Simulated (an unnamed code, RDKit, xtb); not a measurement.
**Isomers of C5H7F2NO, a sample narrowed down**

A sample of isomers of C5H7F2NO is drawn. Aim: find which of them has the lowest free energy at 298.15 K, then its properties. The sample is small against all isomers, and the most stable one of this formula need not be in it.

The funnel: GFN2-xTB relaxations, single points with a density functional, relaxations at B3LYP-D3(BJ)/def2-SVP, harmonic vibrations (at GFN2-xTB), and a last energy at a higher level. All values are calculated.

### 1 Candidates

Isomers were taken from a list of plausible structures; this is a sample, not all of them. That gives 3 candidates.

Candidates are built by distance geometry, with a force field where one applies, in up to four conformers (letters a to d).

### 2 Cheap relaxation of all starts

All 12 starts are relaxed the same way. One of them, c799a (taken from a list of tautomers, embedded by distance geometry and MMFF94), in full:

Input file start.xyz:

```xyz
16
c799a
C     -2.896932     0.893394    -0.027345
C     -2.072884    -0.344586     0.443752
C     -0.664320     0.179722     0.493472
C      0.057402    -0.141552    -0.812055
C     -0.793148     1.654851     0.711319
F      0.162749    -1.460599    -0.954588
F      1.321062     0.339850    -0.721598
N     -2.047604     1.966518     0.004405
O     -4.034018     0.866085    -0.400919
H     -2.206978    -1.198672    -0.200099
H     -2.491110    -0.623355     1.489878
H     -0.092207    -0.300533     1.307356
H     -0.464512     0.257228    -1.730784
H      0.028042     2.268702     0.244411
H     -0.977081     1.974641     1.716621
H     -2.454771     2.881704    -0.103539
```

The run is started by

```sh
$ xtb start.xyz --gfn 2 --opt
```

The log of the run, shortened:

```text
* xtb version 6.7.1
[...]
          :  # basis functions                  43          :
[...]
          :  # electrons                        52          :
[...]
          :  Hamiltonian                  GFN2-xTB          :
[...]
          :  net charge                          0          :
          :  unpaired electrons                  0          :
[...]
   *** convergence criteria satisfied after 10 iterations ***
[...]
   *** GEOMETRY OPTIMIZATION CONVERGED AFTER 9 ITERATIONS ***
[...]
   *** convergence criteria satisfied after 3 iterations ***
[...]
         ::                     SUMMARY                     ::
         :::::::::::::::::::::::::::::::::::::::::::::::::::::
         :: total energy             -30.759122588090 Eh    ::
         :: gradient norm              0.000661675933 Eh/a0 ::
         :: HOMO-LUMO gap              5.204829881546 eV    ::
         ::.................................................::
         :: SCC energy               -31.022383443285 Eh    ::
         :: -> isotropic ES            0.064409004526 Eh    ::
         :: -> anisotropic ES          0.001686867799 Eh    ::
         :: -> anisotropic XC         -0.004880050459 Eh    ::
         :: -> dispersion             -0.010991615929 Eh    ::
         :: repulsion energy           0.263260855195 Eh    ::
         :: add. restraining           0.000000000000 Eh    ::
         :: total charge              -0.000000000000 e     ::
         :::::::::::::::::::::::::::::::::::::::::::::::::::::
[...]
        26        2.0000           -0.4109105             -11.1814 (HOMO)
        27                         -0.2196366              -5.9766 (LUMO)
[...]
     #   Z          covCN         q      C6AA      α(0)
     1   6          2.782     0.279    22.286     7.732
     2   6          3.837    -0.098    22.348     6.725
     3   6          3.880    -0.035    21.146     6.538
     4   6          3.472     0.300    17.723     6.312
     5   6          3.774    -0.001    20.631     6.472
     6   9          0.787    -0.221    11.459     3.999
     7   9          0.787    -0.227    11.520     4.009
     8   7          2.717    -0.181    24.920     7.414
     9   8          0.857    -0.414    21.969     6.284
    10   1          0.925     0.079     1.991     2.207
    11   1          0.924     0.077     2.005     2.215
    12   1          0.924     0.075     2.035     2.231
    13   1          0.923     0.064     2.149     2.292
    14   1          0.924     0.064     2.156     2.296
[...]
     #   Z sym  total        # sym  WBO       # sym  WBO       # sym  WBO
 ---------------------------------------------------------------------------
     1   6      3.952 --     9      1.718     8      1.235     2      0.954
     2   6      3.991 --     3      0.997    10      0.964    11      0.956
                             1      0.954
     3   6      3.989 --     2      0.997     5      0.988     4      0.971
                            12      0.965
     4   6      3.847 --     3      0.971     6      0.952    13      0.949
                             7      0.946
     5   6      3.974 --     8      1.005     3      0.988    14      0.969
                            15      0.965
     6   9      1.046 --     4      0.952
     7   9      1.040 --     4      0.946
     8   7      3.427 --     1      1.235     5      1.005    16      0.936
                             9      0.200
[...]
molecular dipole:
                 x           y           z       tot (Debye)
 q only:        0.473       0.737       0.807
   full:        0.571       0.920       0.865       3.523
molecular quadrupole (traceless):
[...]
          | TOTAL ENERGY              -30.759122588090 Eh   |
          | GRADIENT NORM               0.000661675933 Eh/α |
          | HOMO-LUMO GAP               5.204829881546 eV   |
           -------------------------------------------------
[...]
```

### 3 The minima found

12 of the 12 relaxations converged. 12 distinct structures remain:

```tsv
label	start	SMILES after	spin	energy (kcal/mol)
c799a	drawn	O=C1C[C@@H](C(F)F)CN1	singlet	0.0
c799b	drawn	O=C1C[C@@H](C(F)F)CN1	singlet	0.5
c799d	drawn	O=C1C[C@@H](C(F)F)CN1	singlet	0.9
c799c	drawn	O=C1C[C@@H](C(F)F)CN1	singlet	1.3
c244a	drawn	OC1=NC[C@@H](C(F)F)C1	singlet	9.0
c244d	drawn	OC1=NC[C@@H](C(F)F)C1	singlet	9.0
c244b	drawn	OC1=NC[C@@H](C(F)F)C1	singlet	9.7
c244c	drawn	OC1=NC[C@@H](C(F)F)C1	singlet	9.7
c966a	drawn	OC1=C[C@@H](C(F)F)CN1	singlet	22.6
c966c	drawn	OC1=C[C@@H](C(F)F)CN1	singlet	23.2
c966b	drawn	OC1=C[C@@H](C(F)F)CN1	singlet	23.7
c966d	drawn	OC1=C[C@@H](C(F)F)CN1	singlet	24.3
```

### 4 Screening with a density functional

A choice of the minima (the low ones first, few conformers of a pattern, up to a cap) and the lowest that fell apart get a single point at r2SCAN-D4/def2-SVP on the tight-binding geometry, and one at HF/STO-3G for comparison. The lowest singlets are also tried as triplets at the same geometry (label ending in t). Within 40 kcal/mol but not screened, among others: c799d, c799c, c244b, c244c, c966b, c966d. The first, c799a:

Input file input.yaml:

```yaml
crystal:
  periodic: [false, false, false]
  atoms:
    - {symbol: C, position_ang: [-2.912728, 0.869565, -0.039801]}
    - {symbol: C, position_ang: [-2.111425, -0.336395, 0.443565]}
    - {symbol: C, position_ang: [-0.669609, 0.169404, 0.519697]}
    - {symbol: C, position_ang: [0.064836, -0.146157, -0.781608]}
    - {symbol: C, position_ang: [-0.822567, 1.690481, 0.684344]}
    - {symbol: F, position_ang: [0.207244, -1.482648, -0.937799]}
    - {symbol: F, position_ang: [1.320851, 0.365612, -0.759593]}
    - {symbol: N, position_ang: [-2.112070, 1.950639, 0.094160]}
    - {symbol: O, position_ang: [-4.041065, 0.875711, -0.461244]}
    - {symbol: H, position_ang: [-2.234885, -1.187071, -0.224421]}
    - {symbol: H, position_ang: [-2.487224, -0.622471, 1.426463]}
    - {symbol: H, position_ang: [-0.101669, -0.278254, 1.337263]}
    - {symbol: H, position_ang: [-0.444259, 0.247826, -1.674548]}
    - {symbol: H, position_ang: [-0.031377, 2.241674, 0.170059]}
    - {symbol: H, position_ang: [-0.807927, 1.970586, 1.744969]}
    - {symbol: H, position_ang: [-2.442437, 2.884898, -0.081219]}
basis:
  gaussian: {orbitals: def2-SVP}
hamiltonian: {xc: {name: r2SCAN}, dispersion: d4}
scf: {lower_state_search: "off"}
output: {orbitals: {seedname: orbitals}}
```

The run is started by

```sh
$ dft run input.yaml --threads 2 --pin off --max-ram 5220MiB --events-out events.jsonl --progress --plain --runs-dir runs
```

The log of the run, shortened:

```text
Warning: RAYON_NUM_THREADS=2 ignored (pool sized by the plan → 2); use --threads N
Functional definition: r2SCAN
  name "r2SCAN"
[...]
1807 factors; their error is unknown
[...]
mean field -14252.58036549 eV, -523.7726676859 hartree, gradient 5.0e-6 eV, S^2 0.000000; 0 other end points of the search recorded, 0 dependent functions left out
reference -14252.58037470 eV, -523.7726680242 hartree; 35, 35 occupied and 126, 126 virtual orbitals, 1807 factors
Total energy: -14252.68489875 eV, -523.7765092123 hartree
Checks for a lower state left out: stability, starts, cluster_reference, orbital_swaps, neighbouring_geometries, increment
```

Wall time 4.8 s (2 threads of Arm Neoverse V2, shared host); peak memory 0.22 GiB.

Relative energies in kcal/mol, each column from its lowest structure that stays in one piece:

```tsv
label	SMILES	spin	GFN2-xTB	HF/STO-3G	r2SCAN-D4/def2-SVP
c799b	O=C1C[C@@H](C(F)F)CN1	singlet	0.5	0.1	0.0
c799a	O=C1C[C@@H](C(F)F)CN1	singlet	0.0	0.0	0.2
c244a	OC1=NC[C@@H](C(F)F)C1	singlet	9.0	6.2	15.5
c244d	OC1=NC[C@@H](C(F)F)C1	singlet	9.0	6.2	15.6
c966a	OC1=C[C@@H](C(F)F)CN1	singlet	22.6	25.4	29.0
c966c	OC1=C[C@@H](C(F)F)CN1	singlet	23.2	26.1	29.9
c799bt	O=C1C[C@@H](C(F)F)CN1	triplet	–	–	121.8
c244at	OC1=NC[C@@H](C(F)F)C1	triplet	–	–	129.6
```

### 5 Relaxing the best candidates

3 candidates are relaxed at B3LYP-D3(BJ)/def2-SVP (chosen among the lowest in one piece, one conformer a pattern). The first, c799b:

Input file input.yaml:

```yaml
basis:
  gaussian:
    orbitals: def2-SVP
crystal:
  periodic: [false, false, false]
  atoms:
    - {symbol: C, position_ang: [1.674838, 1.246680, -1.028376]}
    - {symbol: C, position_ang: [1.118241, -0.020684, -1.675885]}
    - {symbol: C, position_ang: [0.766406, -0.923976, -0.492473]}
    - {symbol: C, position_ang: [0.962089, -2.403749, -0.793921]}
    - {symbol: C, position_ang: [1.685937, -0.422730, 0.637816]}
    - {symbol: F, position_ang: [2.255914, -2.685253, -1.076124]}
    - {symbol: F, position_ang: [0.640874, -3.156792, 0.287669]}
    - {symbol: N, position_ang: [1.937739, 0.945259, 0.260493]}
    - {symbol: O, position_ang: [1.854687, 2.313719, -1.557775]}
    - {symbol: H, position_ang: [1.912811, -0.457056, -2.285341]}
    - {symbol: H, position_ang: [0.273011, 0.206824, -2.321177]}
    - {symbol: H, position_ang: [-0.280422, -0.788257, -0.207498]}
    - {symbol: H, position_ang: [0.351585, -2.755229, -1.640150]}
    - {symbol: H, position_ang: [2.617511, -1.002904, 0.666021]}
    - {symbol: H, position_ang: [1.207050, -0.483345, 1.617531]}
    - {symbol: H, position_ang: [2.393827, 1.595807, 0.878376]}
hamiltonian:
  xc: {name: B3LYP}
  dispersion: d3bj
scf:
  lower_state_search: "off"
relax:
  f_tol: 0.006
```

The run is started by

```sh
$ dft run input.yaml --threads 2 --pin off --max-ram 5220MiB --events-out events.jsonl --progress --plain --runs-dir runs
```

The log of the run, shortened:

```text
Warning: RAYON_NUM_THREADS=2 ignored (pool sized by the plan → 2); use --threads N
[...]
Functional definition: B3LYP
  name "B3LYP"
[...]
1806 factors; integrals over basis functions are off by at most 2.9e-4 eV
[...]
mean field -14259.69853178 eV, -524.0342554719 hartree, gradient 5.4e-6 eV, S^2 0.000000; 0 other end points of the search recorded, 0 dependent functions left out
[...]
reference -14259.69877003 eV, -524.0342642278 hartree; 35, 35 occupied and 126, 126 virtual orbitals, 1806 factors
relax step   1: F+E_penalty+E_count = -14260.35971404 eV  Δ(F+E_penalty+E_count) = +0.000e0 eV  max|allowed force component| = 6.337e-1 eV/Å  Δτ_max = 0.0000 Å  (16 SCF iters, accepted)
[...]
relax step   7: F+E_penalty+E_count = -14260.40627942 eV  Δ(F+E_penalty+E_count) = -5.017e-5 eV  max|allowed force component| = 8.527e-3 eV/Å  Δτ_max = 0.0047 Å  (14 SCF iters, accepted)
[...]
Atom 7 at     1.909074     0.948862     0.283711 Å, force    -0.001149     0.004488     0.002206 eV/Å
Atom 8 at     1.858970     2.330750    -1.559805 Å, force    -0.000629    -0.003719     0.000305 eV/Å
Atom 9 at     1.954776    -0.441830    -2.294066 Å, force     0.000229     0.000001    -0.000366 eV/Å
Atom 10 at     0.300475     0.212610    -2.360966 Å, force    -0.000188    -0.000135     0.000015 eV/Å
Atom 11 at    -0.272920    -0.779022    -0.228714 Å, force     0.000286     0.000391     0.000711 eV/Å
Atom 12 at     0.275124    -2.782823    -1.577802 Å, force     0.000692    -0.000233    -0.001133 eV/Å
Atom 13 at     2.624226    -1.014270     0.684584 Å, force     0.000066     0.000205    -0.000583 eV/Å
Atom 14 at     1.187255    -0.531716     1.623034 Å, force     0.000104    -0.000192    -0.000314 eV/Å
Atom 15 at     2.380330     1.614999     0.885059 Å, force     0.000972    -0.001949     0.001525 eV/Å
Dipole moment:    -0.244707    -0.337238     0.311228 e Å
Checks for a lower state left out: stability, starts, cluster_reference, orbital_swaps, neighbouring_geometries, increment
```

Wall time 48 s (2 threads of Arm Neoverse V2, shared host); peak memory 0.46 GiB.

Energy change by step (eV): 0.0000, -0.0385, -0.0441, -0.0454, -0.0462, -0.0465, -0.0466, -0.0466.

After the run. Bond lengths: C1–C2 1.532 Å, C2–C3 1.535 Å, C3–C4 1.513 Å, C3–C5 1.549 Å, C4–F6 1.364 Å, C4–F7 1.363 Å, C1–N8 1.370 Å, C5–N8 1.449 Å, C1–O9 1.211 Å, C2–H10 1.103 Å, C2–H11 1.098 Å, C3–H12 1.102 Å, C4–H13 1.104 Å, C5–H14 1.105 Å, C5–H15 1.100 Å, N8–H16 1.014 Å. Some angles: C1–C2–C3 104.4°, C2–C1–N8 106.5°, C2–C1–O9 127.1°, N8–C1–O9 126.4°, C2–C3–C4 114.6°, C2–C3–C5 104.2°, C4–C3–C5 112.7°, C3–C4–F6 110.6°, C3–C4–F7 109.7°, F6–C4–F7 107.3°.

### 6 After refinement

```tsv
label	spin	r2SCAN-D4/def2-SVP (kcal/mol)	B3LYP-D3(BJ)/def2-SVP, relaxed (kcal/mol)	time
c799b	singlet	0.0	0.0	48 s
c244a	singlet	15.5	15.0	54 s
c966a	singlet	29.0	28.3	48 s
```

c799b: Bond lengths: C1–C2 1.532 Å, C2–C3 1.535 Å, C3–C4 1.513 Å, C3–C5 1.549 Å, C4–F6 1.364 Å, C4–F7 1.363 Å, C1–N8 1.370 Å, C5–N8 1.449 Å, C1–O9 1.211 Å, C2–H10 1.103 Å, C2–H11 1.098 Å, C3–H12 1.102 Å, C4–H13 1.104 Å, C5–H14 1.105 Å, C5–H15 1.100 Å, N8–H16 1.014 Å. Some angles: C1–C2–C3 104.4°, C2–C1–N8 106.5°, C2–C1–O9 127.1°, N8–C1–O9 126.4°, C2–C3–C4 114.6°, C2–C3–C5 104.2°, C4–C3–C5 112.7°, C3–C4–F6 110.6°, C3–C4–F7 109.7°, F6–C4–F7 107.3°.

c244a: Bond lengths: C2–C3 1.557 Å, C3–C4 1.516 Å, C1–C5 1.509 Å, C3–C5 1.540 Å, C4–F6 1.362 Å, C4–F7 1.363 Å, C1–N8 1.272 Å, C2–N8 1.460 Å, C1–O9 1.337 Å, O9–H10 0.972 Å, C2–H11 1.104 Å, C2–H12 1.102 Å, C3–H13 1.100 Å, C4–H14 1.106 Å, C5–H15 1.100 Å, C5–H16 1.103 Å. Some angles: C2–C3–C4 110.6°, C2–C3–C5 102.7°, C4–C3–C5 111.3°, C3–C2–N8 106.7°, C3–C4–F6 109.9°, C3–C4–F7 110.4°, F6–C4–F7 107.5°, C1–C5–C3 100.6°, C5–C1–N8 117.1°, C5–C1–O9 118.6°.

c966a: Bond lengths: C1–C2 1.353 Å, C2–C3 1.513 Å, C3–C4 1.521 Å, C3–C5 1.549 Å, C4–F6 1.361 Å, C4–F7 1.367 Å, C1–N8 1.390 Å, C5–N8 1.467 Å, C1–O9 1.344 Å, O9–H10 0.966 Å, C2–H11 1.088 Å, C3–H12 1.103 Å, C4–H13 1.104 Å, C5–H14 1.100 Å, C5–H15 1.106 Å, N8–H16 1.016 Å. Some angles: C1–C2–C3 107.3°, C2–C1–N8 113.8°, C2–C1–O9 131.0°, N8–C1–O9 115.2°, C2–C3–C4 111.8°, C2–C3–C5 102.0°, C4–C3–C5 111.6°, C3–C4–F6 109.8°, C3–C4–F7 110.4°, F6–C4–F7 107.3°.

### 7 Vibrations and thermal terms

The lowest few in one piece go on as finalists. In this search the thermal terms come from GFN2-xTB at its own nearest minimum. The first, c799b:

Input file start.xyz:

```xyz
16
c799b
C      1.666885     1.259745    -1.028693
C      1.136953    -0.018143    -1.687859
C      0.781059    -0.934475    -0.509532
C      0.949935    -2.412062    -0.786395
C      1.683463    -0.435754     0.645811
F      2.230379    -2.684336    -1.169035
F      0.706113    -3.124221     0.349855
N      1.909074     0.948862     0.283711
O      1.858970     2.330750    -1.559805
H      1.954776    -0.441830    -2.294066
H      0.300475     0.212610    -2.360966
H     -0.272920    -0.779022    -0.228714
H      0.275124    -2.782823    -1.577802
H      2.624226    -1.014270     0.684584
H      1.187255    -0.531716     1.623034
H      2.380330     1.614999     0.885059
```

The run is started by

```sh
$ xtb start.xyz --gfn 2 --ohess tight
```

The log of the run, shortened:

```text
* xtb version 6.7.1
[...]
          :  # basis functions                  43          :
[...]
          :  # electrons                        52          :
[...]
          :  Hamiltonian                  GFN2-xTB          :
[...]
          :  net charge                          0          :
          :  unpaired electrons                  0          :
[...]
   *** convergence criteria satisfied after 10 iterations ***
[...]
   *** GEOMETRY OPTIMIZATION CONVERGED AFTER 9 ITERATIONS ***
[...]
   *** convergence criteria satisfied after 3 iterations ***
[...]
         ::                     SUMMARY                     ::
         :::::::::::::::::::::::::::::::::::::::::::::::::::::
         :: total energy             -30.758336691706 Eh    ::
         :: gradient norm              0.000203852496 Eh/a0 ::
         :: HOMO-LUMO gap              5.238306985600 eV    ::
         ::.................................................::
         :: SCC energy               -31.021560181708 Eh    ::
         :: -> isotropic ES            0.064464062332 Eh    ::
         :: -> anisotropic ES          0.001809637068 Eh    ::
         :: -> anisotropic XC         -0.004909494244 Eh    ::
         :: -> dispersion             -0.010834433928 Eh    ::
         :: repulsion energy           0.263223490002 Eh    ::
         :: add. restraining           0.000000000000 Eh    ::
         :: total charge              -0.000000000000 e     ::
         :::::::::::::::::::::::::::::::::::::::::::::::::::::
[...]
        26        2.0000           -0.4073311             -11.0840 (HOMO)
        27                         -0.2148269              -5.8457 (LUMO)
[...]
molecular dipole:
                 x           y           z       tot (Debye)
 q only:       -0.524      -0.397       0.526
   full:       -0.587      -0.539       0.605       2.544
molecular quadrupole (traceless):
[...]
          | TOTAL ENERGY              -30.758336691706 Eh   |
          | TOTAL ENTHALPY            -30.629353099229 Eh   |
          | TOTAL FREE ENERGY         -30.672353488882 Eh   |
          | GRADIENT NORM               0.000203863723 Eh/α |
[...]
```

### 8 Thermal terms of the finalists

As xtb prints them, at 298.15 K, with its own treatment of low modes:

```tsv
label	SMILES	spin	lowest mode (cm⁻¹)	zero-point (kcal/mol)	G − E (kcal/mol)
c799b	O=C1C[C@@H](C(F)F)CN1	singlet	58	75.1	54.0
c244a	OC1=NC[C@@H](C(F)F)C1	singlet	50	74.9	53.9
c966a	OC1=C[C@@H](C(F)F)CN1	singlet	63	74.4	53.3
```

### 9 Last filter: a higher level

Single points at CCSD(T)/def2-SVP + MP2/def2-TZVPP - MP2/def2-SVP on the refined geometries decide the order.

c799b, CCSD(T)/def2-SVP:

Input file input.yaml:

```yaml
crystal:
  periodic: [false, false, false]
  atoms:
    - {symbol: C, position_ang: [1.666885, 1.259745, -1.028693]}
    - {symbol: C, position_ang: [1.136953, -0.018143, -1.687859]}
    - {symbol: C, position_ang: [0.781059, -0.934475, -0.509532]}
    - {symbol: C, position_ang: [0.949935, -2.412062, -0.786395]}
    - {symbol: C, position_ang: [1.683463, -0.435754, 0.645811]}
    - {symbol: F, position_ang: [2.230379, -2.684336, -1.169035]}
    - {symbol: F, position_ang: [0.706113, -3.124221, 0.349855]}
    - {symbol: N, position_ang: [1.909074, 0.948862, 0.283711]}
    - {symbol: O, position_ang: [1.858970, 2.330750, -1.559805]}
    - {symbol: H, position_ang: [1.954776, -0.441830, -2.294066]}
    - {symbol: H, position_ang: [0.300475, 0.212610, -2.360966]}
    - {symbol: H, position_ang: [-0.272920, -0.779022, -0.228714]}
    - {symbol: H, position_ang: [0.275124, -2.782823, -1.577802]}
    - {symbol: H, position_ang: [2.624226, -1.014270, 0.684584]}
    - {symbol: H, position_ang: [1.187255, -0.531716, 1.623034]}
    - {symbol: H, position_ang: [2.380330, 1.614999, 0.885059]}
basis:
  gaussian:
    orbitals: def2-SVP
correlation:
  method: ccsd_t
  frozen_orbitals: {H: 0, C: 1, O: 1, "N": 1, F: 1}
```

The run is started by

```sh
$ dft run input.yaml --threads 2 --pin off --max-ram 5220MiB --events-out events.jsonl --progress --plain --runs-dir runs
```

The log of the run, shortened:

```text
Warning: RAYON_NUM_THREADS=2 ignored (pool sized by the plan → 2); use --threads N
Functional definition: HF
  name "HF"
[...]
1622 factors; integrals over basis functions are off by at most 1.4e-3 eV
[...]
mean field -14183.37448902 eV, -521.2293986350 hartree, gradient 1.2e-6 eV, S^2 0.000000; 0 other end points of the search recorded, 0 dependent functions left out
9 core orbitals not correlated: weight in the atoms' cores, before any rotation towards them, 1.000 or more for the frozen orbitals, at most 0.000 for the correlated occupied ones
reference -14183.37448902 eV, -521.2293986350 hartree; 26, 26 occupied and 126, 126 virtual orbitals, 1622 factors
second order -37.55142085 eV of doubles, -0.00000000 eV of singles
cycle   1  -37.88304787 eV  change   -3.3e-1 eV  update   1.4e-1
[...]
cycle   9  -39.01281885 eV  change   -8.0e-6 eV  update   4.4e-5
perturbative correction -1.15795491 eV, -0.0425540580 hartree
Total energy: -14223.54526278 eV, -522.7056473418 hartree
```

Run time: 2.9 min. Hardware: 2 threads of Arm Neoverse V2, shared host; peak memory 2 GiB.

(Part 1 of 2 ends here.)
